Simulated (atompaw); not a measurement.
# Astatine: generating and testing a PAW (atompaw) potential

Aim: build the potential from the settings below, then test how well it stands in for the atom: scattering, ghost states and the plane-wave cutoff that it needs.

Program: atompaw 4.2.0.5. Reference atom: PBE, scalar-relativistic, spherical and spin-unpolarised. All values are calculated.

**1. The design**

The settings as typed:

```
element                 : astatine (At, Z = 85)
type                    : PAW
frozen core             : [Kr] 4d10 4f14
valence charge          : 25
reference configuration : 5s2 5p6 5d10 6s2 6p5
partial waves           : 5s (bound): rc 1.00 bohr; 6s (bound): rc 1.85 bohr; 5p (bound): rc 1.10 bohr; 6p (bound): rc 1.20 bohr; 5d (bound): rc 1.85 bohr; 5d channel at -2.3 Ry: rc 1.85 bohr
local potential         : troulliermartins scheme with l = 3 at 0 Ry, radius 1.35 bohr
core correction         : smooth core density matched at 1.50 bohr
augmentation charge     : gaussian compensation charge, radius 1.35 bohr; PAW radius 1.85 bohr; waves and projectors: custom polynom2 7 10 vanderbiltortho
```

The outer shells as boxes (Hund's rule for the drawing; the calculation is spin-unpolarised):

```
[Kr] core
4d [↑↓][↑↓][↑↓][↑↓][↑↓]
4f [↑↓][↑↓][↑↓][↑↓][↑↓][↑↓][↑↓]
5s [↑↓]
5p [↑↓][↑↓][↑↓]
5d [↑↓][↑↓][↑↓][↑↓][↑↓]
6s [↑↓]
6p [↑↓][↑↓][↑ ]
```

The nodes and maxima of the atom's own shells, from an earlier all-electron run, set the scale for the radii.

All-electron outer shells of the reference configuration (PBE, scalar-relativistic, ld1.x):

```
shell  level (eV)  outermost node (bohr)  outermost maximum (bohr)
   4d     -488.69                   0.18                      0.37
   4f     -194.49                      –                      0.33
   5s     -186.52                   0.43                      0.74
   5p     -116.83                   0.46                      0.82
   5d      -39.62                   0.49                      0.97
   6s      -19.37                   0.93                      1.70
   6p       -6.67                   1.07                      2.19
```

**2. The generation run**

File At.input:

```
At 85
GGA-PBE scalarrelativistic loggrid 2001 logderivrange -16 5 526
6 6 5 4 0 0
6 1 5
0 0 0
c
c
c
c
v
v
c
c
c
v
v
c
c
v
c
2
1.85 1.35 1.35 1.50
n
n
y
-2.3
n
custom polynom2 7 10 vanderbiltortho gaussian
3 0 troulliermartins
1.00
1.85
1.10
1.20
1.85
1.85
PWSCFOUT
UPFDX 0.0125d0 UPFXMIN -7.d0 UPFZMESH 85.d0
END
```

The run is started by

```bash
$ atompaw < At.input > At.log
```

Output in the file At (summary file):

```text
 Completed calculations for At (AE)

 Exchange-correlation type: GGA, Perdew-Burke-Ernzerhof

 Radial integration grid is logarithmic 
 r0 =   8.1181477E-05 h =   6.9004256E-03   n =      2001 rmax =   8.0000000E+01

 Scalar relativistic calculation

 AEatom converged in  32 iterations
   nz     =  85.00
   delta  =       1.452014694337E-15

 All Electron Orbital energies:         
  n  l      occupancy      energy
  1  0      2.0000000E+00 -7.0518161E+03
  2  0      2.0000000E+00 -1.2783994E+03
  3  0      2.0000000E+00 -3.1191391E+02
  4  0      2.0000000E+00 -7.3466047E+01
  5  0      2.0000000E+00 -1.3709343E+01
  6  0      2.0000000E+00 -1.4239787E+00
  2  1      6.0000000E+00 -1.0868584E+03
  3  1      6.0000000E+00 -2.5759410E+02
  4  1      6.0000000E+00 -5.5683808E+01
  5  1      6.0000000E+00 -8.5867415E+00
  6  1      5.0000000E+00 -4.9002645E-01
  3  2      1.0000000E+01 -2.0483846E+02
  4  2      1.0000000E+01 -3.5917879E+01
  5  2      1.0000000E+01 -2.9122901E+00
  4  3      1.4000000E+01 -1.4294852E+01

 Total energy
   Total                    :   -45735.85384559419617

 ---
 Completed calculations for At (SC)

 Exchange-correlation type: GGA, Perdew-Burke-Ernzerhof

 Radial integration grid is logarithmic 
 r0 =   8.1181477E-05 h =   6.9004256E-03   n =      2001 rmax =   8.0000000E+01

 Scalar relativistic calculation

 SCatom converged in   4 iterations
   nz     =  85.00
   delta  =       1.174704844269E-15

 Valence Electron Orbital energies:         
  n  l      occupancy      energy
   5  0      2.0000000E+00 -1.3709343E+01
   6  0      2.0000000E+00 -1.4239787E+00
   5  1      6.0000000E+00 -8.5867415E+00
   6  1      5.0000000E+00 -4.9002645E-01
   5  2      1.0000000E+01 -2.9122901E+00

 Total energy
   Total                    :   -45735.85384558171063
   Valence                  :    -1296.44436972728613

 PAW parameters: 
       lmax =            2
         rc =    1.8612570798723551     
        irc =         1456
   rc_shape =    1.3550200336242542     
    rc_vloc =    1.3550200336242542     
    rc_core =    1.5027977139496966     
   Vloc: Norm-conserving Troullier-Martins with l= 3;e=   0.0000E+00
   Projector type: improved polynomial pseudization + Vanderbilt ortho.
   Gaussian compensation charge shape with gausstol =   1.0000E-04

 Number of basis functions     6
 No.   n  nodes  l      Energy         Cp coeff         Occ
  1    5    4    0   -0.1370934E+02  0.1069683E+00  0.2000000E+01
  2    6    5    0   -0.1423979E+01  0.6288073E+00  0.2000000E+01
  3    5    3    1   -0.8586742E+01  0.5642960E+00  0.6000000E+01
  4    6    4    1   -0.4900264E+00  0.6967044E+01  0.5000000E+01
  5    5    2    2   -0.2912290E+01 -0.1549441E+02  0.1000000E+02
  6  999    3    2   -0.2300000E+01 -0.1166027E-01  0.0000000E+00

 Eigenvalues of overlap operator (in the basis of projectors):
    1        3.21383146E-03
    2        2.34476085E-01
    3        1.69273177E+00
    4        3.97007588E+01
    5        5.32563178E+02
    6        2.56065648E+03

 Orbital leakage outside PAW augmentation regions
   orb  is_core?  %out_of_sphere
   1 0    T           0.00
   2 0    T           0.00
   3 0    T           0.00
   4 0    T           0.00
   5 0    F           0.09
   6 0    F          51.78
   2 1    T           0.00
   3 1    T          -0.00
   4 1    T           0.00
   5 1    F           0.53
   6 1    F          79.70
   3 2    T           0.00
   4 2    T           0.00
   5 2    F           5.50
   4 3    T           0.00

 Summary of PAW energies
   Total valence energy     :  -1296.44455181071089
   Smooth energy            :    310.98070914910778
   One center               :  -1607.42526095981862
   Smooth kinetic           :     81.05795252773278
   Vloc energy              :     12.84867516855601
   Smooth exch-corr         :    -25.30620259834866
   One-center xc            :   -796.95154901495175
```

Wall time 10 s (1 thread, shared host).

Partial waves on a coarse radial grid (AE all-electron, PS pseudo):

| r (bohr) | 5s AE | 5s PS |
| --- | --- | --- |
| 0.071 | -0.0107 | 0.2740 |
| 0.142 | 0.4722 | 0.5375 |
| 0.213 | -0.3376 | 0.7810 |
| 0.285 | -0.7801 | 0.9994 |
| 0.356 | -0.5430 | 1.1802 |
| 0.427 | 0.0145 | 1.3214 |
| 0.498 | 0.5812 | 1.4186 |
| 0.569 | 1.0079 | 1.4693 |
| 0.640 | 1.2606 | 1.4741 |
| 0.712 | 1.3614 | 1.4362 |
| 0.783 | 1.3476 | 1.3633 |
| 0.854 | 1.2613 | 1.2611 |
| 0.925 | 1.1349 | 1.1344 |
| 0.996 | 0.9921 | 0.9921 |
| 1.067 | 0.8485 | 0.8485 |
| 1.138 | 0.7134 | 0.7134 |
| 1.210 | 0.5902 | 0.5902 |
| 1.281 | 0.4842 | 0.4842 |
| 1.352 | 0.3939 | 0.3939 |
| 1.423 | 0.3182 | 0.3182 |
| 1.494 | 0.2554 | 0.2554 |
| 1.565 | 0.2040 | 0.2040 |
| 1.637 | 0.1618 | 0.1618 |
| 1.708 | 0.1283 | 0.1283 |
| 1.779 | 0.1014 | 0.1014 |
| 1.850 | 0.0799 | 0.0799 |

**3. Logarithmic derivatives**

Taken from the files of the generation run. The phase is arctan(r·u′/u) with u = r·R, unwrapped, with energies in Ry. A pole is an energy at which the radial function vanishes at the test radius. The pseudo phase is shifted by a multiple of π to meet the all-electron one at the reference energy. Levels narrower than the energy grid can be missing from the poles. The last column is the largest difference on the grid between −1 and +1 Ry.

```tsv
channel	radius (bohr)	reference (Ry)	poles AE	poles PS	window around the reference with phases within 0.05 rad (Ry)	largest difference near zero (rad)
s	1.86	-1.42	-13.67, 3.31	-13.67, 2.42	below 2.6	0.018
p	1.86	-0.49	-8.44	-8.44	the whole range	0.002
d	1.86	-2.91	-2.26	-2.26	below 3.1	0.002
```

Phases (rad) along the scan:

| E (Ry) | s AE | s PS | p AE | p PS |
| --- | --- | --- | --- | --- |
| -16.00 | 1.417 | 1.416 | 1.423 | 1.423 |
| -15.04 | 1.407 | 1.406 | 1.417 | 1.417 |
| -14.08 | 1.372 | 1.370 | 1.410 | 1.410 |
| -13.12 | -1.718 | -1.720 | 1.402 | 1.402 |
| -12.16 | -1.739 | -1.741 | 1.391 | 1.391 |
| -11.20 | -1.752 | -1.754 | 1.377 | 1.377 |
| -10.24 | -1.766 | -1.768 | 1.353 | 1.353 |
| -9.28 | -1.782 | -1.784 | 1.276 | 1.276 |
| -8.32 | -1.800 | -1.803 | -1.630 | -1.630 |
| -7.36 | -1.825 | -1.828 | -1.746 | -1.746 |
| -6.40 | -1.858 | -1.862 | -1.783 | -1.783 |
| -5.44 | -1.905 | -1.910 | -1.815 | -1.815 |
| -4.48 | -1.982 | -1.988 | -1.852 | -1.852 |
| -3.52 | -2.125 | -2.132 | -1.903 | -1.903 |
| -2.56 | -2.468 | -2.476 | -1.980 | -1.980 |
| -1.60 | -3.377 | -3.377 | -2.115 | -2.115 |
| -0.64 | -4.167 | -4.173 | -2.407 | -2.407 |
| 0.32 | -4.454 | -4.467 | -3.128 | -3.129 |
| 1.28 | -4.582 | -4.606 | -3.971 | -3.974 |
| 2.24 | -4.657 | -4.697 | -4.339 | -4.342 |
| 3.20 | -4.707 | -4.782 | -4.500 | -4.505 |
| 4.16 | -4.748 | -4.924 | -4.589 | -4.595 |

**4. Cutoff and ghost test in a Bessel basis**

A separate test, outside the generator: the pseudo-atom's Hamiltonian at the reference potential is diagonalised in spherical Bessel functions j_l(qr) that vanish at 20 bohr, with q² up to the cutoff.

All-electron valence levels (Ry): 5s -13.7093, 6s -1.4240, 5p -8.5867, 6p -0.4900, 5d -2.9123. The lowest levels of each channel (Ry) by cutoff; the last column sums, over occupied levels, occupation times the distance from the level at 400 Ry. A positive value at high cutoff is not a bound level.

```
cutoff (Ry)      s #1     s #2     p #1     p #2     d #1    f #1  Σ f·Δε (mRy)
          8   -7.4413  -1.2337  -3.8165  -0.1006  -1.0193  0.1135       62396.7
         18  -13.4996  -1.4236  -7.8631  -0.4240  -2.8819  0.1135        5378.3
         35  -13.6976  -1.4240  -8.5377  -0.4834  -2.9115  0.1135         340.6
         55  -13.7068  -1.4240  -8.5545  -0.4864  -2.9118  0.1135         203.6
         90  -13.7082  -1.4240  -8.5604  -0.4872  -2.9119  0.1135         160.6
        140  -13.7087  -1.4240  -8.5644  -0.4877  -2.9121  0.1135         130.8
        230  -13.7090  -1.4240  -8.5725  -0.4891  -2.9122  0.1135          72.9
        400  -13.7093  -1.4240  -8.5840  -0.4897  -2.9123  0.1135           0.0
```

The sum stays within 10 mRy only somewhere over 300 Ry and within 1 mRy only somewhere over 300 Ry. The sum leaves out empty levels, which can need more. Ghost test: no level below the all-electron spectrum of its channel (s, p, d, f tested).

**5. Results**

```
                                                quantity                                     value
               cutoffs for 10 and 1 mRy, occupied levels               over 300 Ry and over 300 Ry
                                            bound ghosts                                none found
largest phase difference near zero energy, channels read                                 0.018 rad
         lowest eigenvalue of the overlap (Bessel basis)                                 0.360 (s)
        share of valence orbitals outside the PAW sphere  5s 0 %, 6s 52 %, 5p 1 %, 6p 80 %, 5d 6 %
                                                UPF file                                   written
```

What this shows: By its cutoff, over 300 Ry for the looser tolerance, it is very hard. The slowest occupied level is 5p: taken alone it needs over 300 Ry to come within 1 mRy, against 230 Ry for 6p. No bound ghost shows below the valence levels. Near zero energy the phases of the channels with partial waves agree within 0.018 rad.
